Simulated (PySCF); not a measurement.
# One shape, several levels: InNH2F2 (SMILES [NH2][In]([F])[F])

Wanted: a comparison of 6 runs (HF/STO-3G, HF/3-21G, HF/def2-SVP, PBE0/def2-SVP, r2SCAN/def2-SVP, MP2/def2-SVP) of InNH2F2. The job is set up through a Python script.

Program for the calculation: PySCF 2.14.0.

## Step 1: The molecule

The species is InNH2F2 (6 atoms), meant as a singlet with charge 0. As SMILES, `[NH2][In]([F])[F]`. The coordinates come from a PBE0-D4/def2-TZVP relaxation.

Bond lengths: N1–In2 1.998 Å, In2–F3 1.935 Å, In2–F4 1.935 Å, N1–H5 1.011 Å, N1–H6 1.011 Å. Angles: N1–In2–F3 124.1°, N1–In2–F4 124.1°, F3–In2–F4 111.4°, In2–N1–H5 114.2°, In2–N1–H6 114.2°, H5–N1–H6 109.1°.

## Step 2: Energy and forces at HF/STO-3G (run 1)

input.py

```python
# [NH2][In]([F])[F]
from pyscf import gto, scf

mol = gto.M(
    atom=[
    ('N', (-0.259900, 1.155100, -0.280600)),
    ('In', (0.271400, -0.745700, 0.029100)),
    ('F', (1.862900, -1.284900, 0.989000)),
    ('F', (-0.617400, -2.265700, -0.773500)),
    ('H', (0.031700, 1.791300, 0.449400)),
    ('H', (-1.246600, 1.285900, -0.459500)),
],
    spin=0,
    basis='sto-3g',
    max_memory=1860,
    verbose=3,
)

myscf = scf.RHF(mol)
myscf.conv_tol = 1e-10
myscf.kernel()
if not myscf.converged:
    myscf = myscf.newton().run(myscf.mo_coeff, myscf.mo_occ)

energy = myscf.e_tot
print('E(%s) = %.9f' % ('HF', energy))
grad = myscf.nuc_grad_method().kernel()
myscf.analyze()
```

Launch:

```sh
$ OMP_NUM_THREADS=1 python input.py
```

What it wrote:

```text
converged SCF energy = -5933.87010800864
E(HF) = -5933.870108009
--------------- RHF gradients ---------------
         x                y                z
0 N    -0.0223686901     0.0562523309     0.0001981980
1 In    -0.0052678305     0.0018695290     0.0062913954
2 F     0.0222824020    -0.0093006069     0.0124093166
3 F    -0.0107095171    -0.0223247150    -0.0110292497
4 H     0.0039860396    -0.0148480988    -0.0068113478
5 H     0.0120775960    -0.0116484391    -0.0010583126
----------------------------------------------
**** MO energy ****
MO #1   energy= -986.892325005823  occ= 2
MO #2   energy= -146.028454655285  occ= 2
MO #3   energy= -138.040630037887  occ= 2
MO #4   energy= -138.039026992469  occ= 2
MO #5   energy= -138.038717583555  occ= 2
MO #6   energy= -27.7167560800932  occ= 2
MO #7   energy= -25.7389203075822  occ= 2
MO #8   energy= -25.7388758604992  occ= 2
MO #9   energy= -24.737098868401   occ= 2
MO #10  energy= -24.7320268844049  occ= 2
MO #11  energy= -24.7314562493968  occ= 2
MO #12  energy= -16.6025904633366  occ= 2
MO #13  energy= -16.6023486857622  occ= 2
MO #14  energy= -16.6016508741293  occ= 2
MO #15  energy= -16.5970041904535  occ= 2
MO #16  energy= -16.5966118915019  occ= 2
MO #17  energy= -15.2242962611217  occ= 2
MO #18  energy= -4.26068573089036  occ= 2
MO #19  energy= -3.08200449617323  occ= 2
MO #20  energy= -3.07246980796592  occ= 2
MO #21  energy= -3.06922432013867  occ= 2
MO #22  energy= -1.3391465371612   occ= 2
MO #23  energy= -1.3348592512491   occ= 2
MO #24  energy= -1.02685398377304  occ= 2
MO #25  energy= -0.588344253565746 occ= 2
MO #26  energy= -0.582600333106234 occ= 2
MO #27  energy= -0.576620872919128 occ= 2
MO #28  energy= -0.575691167064251 occ= 2
MO #29  energy= -0.574249848798701 occ= 2
MO #30  energy= -0.540940654034957 occ= 2
MO #31  energy= -0.440115189394181 occ= 2
MO #32  energy= -0.403100019161222 occ= 2
MO #33  energy= -0.382369591193824 occ= 2
MO #34  energy= -0.376055318917978 occ= 2
MO #35  energy= -0.351358064530539 occ= 2
MO #36  energy= -0.336995995753878 occ= 2
MO #37  energy= -0.318081486971047 occ= 2
MO #38  energy= -0.286943356936129 occ= 2
MO #39  energy= 0.245854664648639  occ= 0
MO #40  energy= 0.305049599517843  occ= 0
MO #41  energy= 0.482172491245278  occ= 0
MO #42  energy= 0.544430646256401  occ= 0
MO #43  energy= 0.73418247346065   occ= 0
MO #44  energy= 0.773729781042113  occ= 0
 ** Mulliken atomic charges  **
charge of    0N =     -0.40841
charge of    1In =      0.81521
charge of    2F =     -0.29009
charge of    3F =     -0.29007
charge of    4H =      0.08668
charge of    5H =      0.08667
Dipole moment(X, Y, Z, Debye): -1.20807,  1.27712,  0.98761
```

Wall time 6 s (1 thread of Intel Xeon at 2.70GHz, shared host); peak memory 0.12 GiB.

## Step 3: Energy and forces at HF/3-21G (run 2)

job.py

```python
# [NH2][In]([F])[F]
import pyscf.grad
from pyscf import gto

mol = gto.M(
    atom='''
N       -0.259900       1.155100      -0.280600
In       0.271400      -0.745700       0.029100
F        1.862900      -1.284900       0.989000
F       -0.617400      -2.265700      -0.773500
H        0.031700       1.791300       0.449400
H       -1.246600       1.285900      -0.459500
''',
    spin=0,
    basis='3-21g',
    verbose=3,
    max_memory=1860,
)

mf = mol.RHF()
mf.conv_tol = 1e-10
mf.kernel()
if not mf.converged:
    mf = mf.newton().run(mf.mo_coeff, mf.mo_occ)

etot = mf.e_tot
print('E(%s) = %.9f' % ('HF', etot))
grad = mf.Gradients().kernel()
dip = mf.dip_moment()
pop, q = mf.mulliken_pop()
```

Launch:

```sh
$ OMP_NUM_THREADS=1 python job.py
```

What it wrote:

```text
converged SCF energy = -5967.92473366566
E(HF) = -5967.924733666
--------------- RHF gradients ---------------
         x                y                z
0 N     0.0105940539     0.0085872099    -0.0196590278
1 In    -0.0121698158     0.0211790872     0.0052332814
2 F     0.0137286078    -0.0049010160     0.0070640131
3 F    -0.0064779841    -0.0128579209    -0.0072880634
4 H    -0.0014033292    -0.0054368909     0.0083447799
5 H    -0.0042715327    -0.0065704693     0.0063050168
----------------------------------------------
Dipole moment(X, Y, Z, Debye): -2.08644,  3.15370,  1.17885
 ** Mulliken pop  **
pop of  0 N 1s            1.98680
pop of  0 N 2s            0.36040
pop of  0 N 3s            1.35774
pop of  0 N 2px           0.56990
pop of  0 N 2py           0.55806
pop of  0 N 2pz           0.64516
pop of  0 N 3px           0.76566
pop of  0 N 3py           0.80952
pop of  0 N 3pz           0.95687
pop of  1 In 1s           1.99990
pop of  1 In 2s           1.99982
pop of  1 In 3s           1.99668
pop of  1 In 4s           1.99668
pop of  1 In 5s           0.55340
pop of  1 In 6s           0.07858
pop of  1 In 2px          1.99951
pop of  1 In 2py          1.99951
pop of  1 In 2pz          1.99952
pop of  1 In 3px          1.99867
pop of  1 In 3py          1.99874
pop of  1 In 3pz          1.99864
pop of  1 In 4px          1.98009
pop of  1 In 4py          1.98430
pop of  1 In 4pz          1.97731
pop of  1 In 5px          0.24753
pop of  1 In 5py          0.34344
pop of  1 In 5pz          0.17997
pop of  1 In 6px          0.05181
pop of  1 In 6py          0.05354
pop of  1 In 6pz          0.07903
pop of  1 In 3dxy         1.99901
pop of  1 In 3dyz         1.99938
pop of  1 In 3dz^2        1.99942
pop of  1 In 3dxz         1.99925
pop of  1 In 3dx2-y2      1.99859
pop of  1 In 4dxy         1.99752
pop of  1 In 4dyz         1.99849
pop of  1 In 4dz^2        1.99618
pop of  1 In 4dxz         1.99496
pop of  1 In 4dx2-y2      1.99552
pop of  2 F 1s            1.98425
pop of  2 F 2s            0.43562
pop of  2 F 3s            1.54473
pop of  2 F 2px           0.77301
pop of  2 F 2py           0.85035
pop of  2 F 2pz           0.82827
pop of  2 F 3px           1.00947
pop of  2 F 3py           1.07824
pop of  2 F 3pz           1.06173
pop of  3 F 1s            1.98425
pop of  3 F 2s            0.43562
pop of  3 F 3s            1.54473
pop of  3 F 2px           0.83382
pop of  3 F 2py           0.78160
pop of  3 F 2pz           0.83622
pop of  3 F 3px           1.06482
pop of  3 F 3py           1.01589
pop of  3 F 3pz           1.06872
pop of  4 H 1s            0.44602
pop of  4 H 2s            0.23576
pop of  5 H 1s            0.44602
pop of  5 H 2s            0.23577
 ** Mulliken atomic charges  **
charge of    0N =     -1.01012
charge of    1In =      1.50503
charge of    2F =     -0.56568
charge of    3F =     -0.56567
charge of    4H =      0.31822
charge of    5H =      0.31821
```

Wall time 6.9 s (1 thread of Intel Xeon at 2.70GHz, shared host); peak memory 0.13 GiB.

Run 3 isn't shown in full; the table further down has it.

## Step 4: Energy and forces at PBE0/def2-SVP (core potential) (run 4)

run.py

```python
import pyscf.grad
from pyscf import gto, dft

mol = gto.M(
    atom=[
    ('N', (-0.259900, 1.155100, -0.280600)),
    ('In', (0.271400, -0.745700, 0.029100)),
    ('F', (1.862900, -1.284900, 0.989000)),
    ('F', (-0.617400, -2.265700, -0.773500)),
    ('H', (0.031700, 1.791300, 0.449400)),
    ('H', (-1.246600, 1.285900, -0.459500)),
],
    basis='def2-svp',
    max_memory=1860,
    ecp={'In': 'def2-svp'},
    verbose=4,
)

myscf = dft.RKS(mol)
myscf.xc = 'pbe0'
myscf.conv_tol = 1e-10
myscf.grids.level = 5
myscf.kernel()
if not myscf.converged:
    myscf = myscf.newton().run(myscf.mo_coeff, myscf.mo_occ)

e_final = myscf.e_tot
print('Final energy', e_final)
grad = myscf.Gradients().kernel()
dip = myscf.dip_moment()
pop, q = myscf.mulliken_pop()
```

Launch:

```sh
$ OMP_NUM_THREADS=1 python run.py
```

What it wrote:

```text
PySCF version 2.14.0

[... 77 lines left out ...]
converged SCF energy = -445.361991956421
Final energy -445.36199195642143
[... 13 lines left out ...]
Dipole moment(X, Y, Z, Debye): -1.80838,  3.39559,  0.65338
[... 46 lines left out ...]
pop of  2 F 2pz           1.10947
pop of  2 F 3px           0.69552
pop of  2 F 3py           0.75226
pop of  2 F 3pz           0.73762
pop of  2 F 3dxy          0.00055
pop of  2 F 3dyz          0.00023
pop of  2 F 3dz^2         0.00036
pop of  2 F 3dxz          0.00082
pop of  2 F 3dx2-y2       0.00062
pop of  3 F 1s            1.99023
pop of  3 F 2s            1.11883
pop of  3 F 3s            0.84242
pop of  3 F 2px           1.11983
pop of  3 F 2py           1.06492
pop of  3 F 2pz           1.12012
pop of  3 F 3px           0.74058
pop of  3 F 3py           0.70141
pop of  3 F 3pz           0.74338
pop of  3 F 3dxy          0.00073
pop of  3 F 3dyz          0.00067
pop of  3 F 3dz^2         0.00034
pop of  3 F 3dxz          0.00028
pop of  3 F 3dx2-y2       0.00057
pop of  4 H 1s            0.70577
pop of  4 H 2s            0.09653
pop of  4 H 2px           0.01264
pop of  4 H 2py           0.01613
pop of  4 H 2pz           0.01928
pop of  5 H 1s            0.70577
pop of  5 H 2s            0.09654
pop of  5 H 2px           0.02361
pop of  5 H 2py           0.01086
pop of  5 H 2pz           0.01358
 ** Mulliken atomic charges  **
charge of    0N =     -0.40833
charge of    1In =      0.99770
charge of    2F =     -0.44433
charge of    3F =     -0.44432
charge of    4H =      0.14965
charge of    5H =      0.14964
```

Run time: 32 s. Hardware: 1 thread of Intel Xeon at 2.70GHz, shared host; peak memory 0.76 GiB.

Run 5 isn't shown in full; the table further down has it.

## Step 5: Energy and gradient at MP2/def2-SVP (core potential) (run 6)

input.py

```python
from pyscf import gto, mp

mol = gto.Mole()
mol.atom = [
    ('N', (-0.259900, 1.155100, -0.280600)),
    ('In', (0.271400, -0.745700, 0.029100)),
    ('F', (1.862900, -1.284900, 0.989000)),
    ('F', (-0.617400, -2.265700, -0.773500)),
    ('H', (0.031700, 1.791300, 0.449400)),
    ('H', (-1.246600, 1.285900, -0.459500)),
]
mol.verbose = 4
mol.spin = 0
mol.basis = 'def2-svp'
mol.max_memory = 1860
mol.ecp = {'In': 'def2-svp'}
mol.build()

myscf = mol.RHF()
myscf.conv_tol = 1e-10
myscf.kernel()
if not myscf.converged:
    myscf = myscf.newton().run(myscf.mo_coeff, myscf.mo_occ)

pt = mp.MP2(myscf, frozen=7).run()
e_final = pt.e_tot
print('Final energy', e_final)
grad = pt.nuc_grad_method().kernel()
myscf.analyze()
```

Launch:

```sh
$ OMP_NUM_THREADS=1 python input.py
```

What it wrote:

```text
PySCF version 2.14.0

[... 87 lines left out ...]
Two-electron Energy =                  441.338878691559671
[... 9 lines left out ...]
MO #6   energy= -3.68593318341489  occ= 2
[... 7 lines left out ...]
MO #14  energy= -1.06854878936615  occ= 2
[... 7 lines left out ...]
MO #22  energy= -0.560568287849842 occ= 2
[... 7 lines left out ...]
MO #30  energy= 0.25034352641194   occ= 0
[... 7 lines left out ...]
MO #38  energy= 0.703208779435069  occ= 0
[... 7 lines left out ...]
MO #46  energy= 1.5042383411114    occ= 0
[... 7 lines left out ...]
MO #54  energy= 1.97903311689646   occ= 0
[... 7 lines left out ...]
MO #62  energy= 3.05960639475846   occ= 0
[... 7 lines left out ...]
MO #70  energy= 3.54417646764132   occ= 0
[... 7 lines left out ...]
MO #78  energy= 61.6531573364741   occ= 0
[... 48 lines left out ...]
pop of  2 F 3px           0.01584
pop of  2 F 3py           0.01009
pop of  2 F 3pz           0.01298
pop of  2 F 3dxy          0.00110
pop of  2 F 3dyz          0.00044
pop of  2 F 3dz^2         0.00101
pop of  2 F 3dxz          0.00106
pop of  2 F 3dx2-y2       0.00104
pop of  3 F 1s            1.99996
pop of  3 F 2s            1.96591
pop of  3 F 3s            0.01908
pop of  3 F 2px           1.95147
pop of  3 F 2py           1.90024
pop of  3 F 2pz           1.95227
pop of  3 F 3px           0.01405
pop of  3 F 3py           0.01398
pop of  3 F 3pz           0.01200
pop of  3 F 3dxy          0.00122
pop of  3 F 3dyz          0.00090
pop of  3 F 3dz^2         0.00086
pop of  3 F 3dxz          0.00065
pop of  3 F 3dx2-y2       0.00118
pop of  4 H 1s            0.77307
pop of  4 H 2s            0.01488
pop of  4 H 2px           0.00095
pop of  4 H 2py           0.00177
pop of  4 H 2pz           0.00201
pop of  5 H 1s            0.77604
pop of  5 H 2s            0.01313
pop of  5 H 2px           0.00202
pop of  5 H 2py           0.00105
pop of  5 H 2pz           0.00176
 ** Mulliken atomic charges  **
charge of    0N =     -1.03024
charge of    1In =      2.28174
charge of    2F =     -0.83105
charge of    3F =     -0.83376
charge of    4H =      0.20732
charge of    5H =      0.20599
Dipole moment(X, Y, Z, Debye): -1.97205,  3.48665,  0.83268
```

Wall time 18 s (1 thread of Intel Xeon at 2.70GHz, shared host); peak memory 0.55 GiB.

## Step 6: All runs side by side

```tsv
run	level	core potential	integration grid	energy (Eh)	dipole moment (D) of the reference	HOMO energy (eV)	LUMO energy (eV)	wall time
1	HF/STO-3G	–	–	-5933.870108	2.02	-7.81	6.69	6 s
2	HF/3-21G	–	–	-5967.924734	3.96	-11.10	1.42	6.9 s
3	HF/def2-SVP (core potential)	def2-svp	–	-443.539507	4.09	-11.79	1.19	7.8 s
4	PBE0/def2-SVP (core potential)	def2-svp	5	-445.361992	3.90	-8.15	-2.02	32 s
5	r2SCAN/def2-SVP (core potential)	def2-svp	5	-445.573525	3.88	-7.01	-2.69	51 s
6	MP2/def2-SVP (core potential)	def2-svp	–	-444.176104	4.09	-11.79	1.19	18 s
```

## Step 7: Outcome

| quantity | value |
| --- | --- |
| run 6: total energy | -444.17610 Eh |
| run 6: dipole moment (Hartree–Fock density) | 4.09 D |
| run 6: HOMO energy (Hartree–Fock orbitals) | -11.79 eV |
| run 6: LUMO energy (Hartree–Fock orbitals) | 1.19 eV |
| run 6: HOMO–LUMO gap (Hartree–Fock orbitals) | 12.98 eV |
| run 6: correlation energy (7 core orbitals frozen) | -636.6 mEh |
| run 6: largest force on an atom | 0.515 eV/Å |

**Reading.** Over runs 1, 2, 3, 4, 5 the dipole moment (its size) runs from 2.02 D (HF/STO-3G) to 4.09 D (HF/def2-SVP). The two ends differ in basis and core potential. Over runs 1, 2, 3, 4, 5 the HOMO–LUMO gap runs from 4.32 eV (r2SCAN/def2-SVP) to 14.50 eV (HF/STO-3G). The two ends differ in method and basis and core potential. Totals of different functionals can't be ranked against each other. Some runs of one species differ in core potentials or relativity; totals across that change don't compare. In run 1 the basis is minimal, so the values are rough. In runs 1, 2 relativity is left out where basis or elements ask for it. All runs together took 2 min, the longest 51 s.
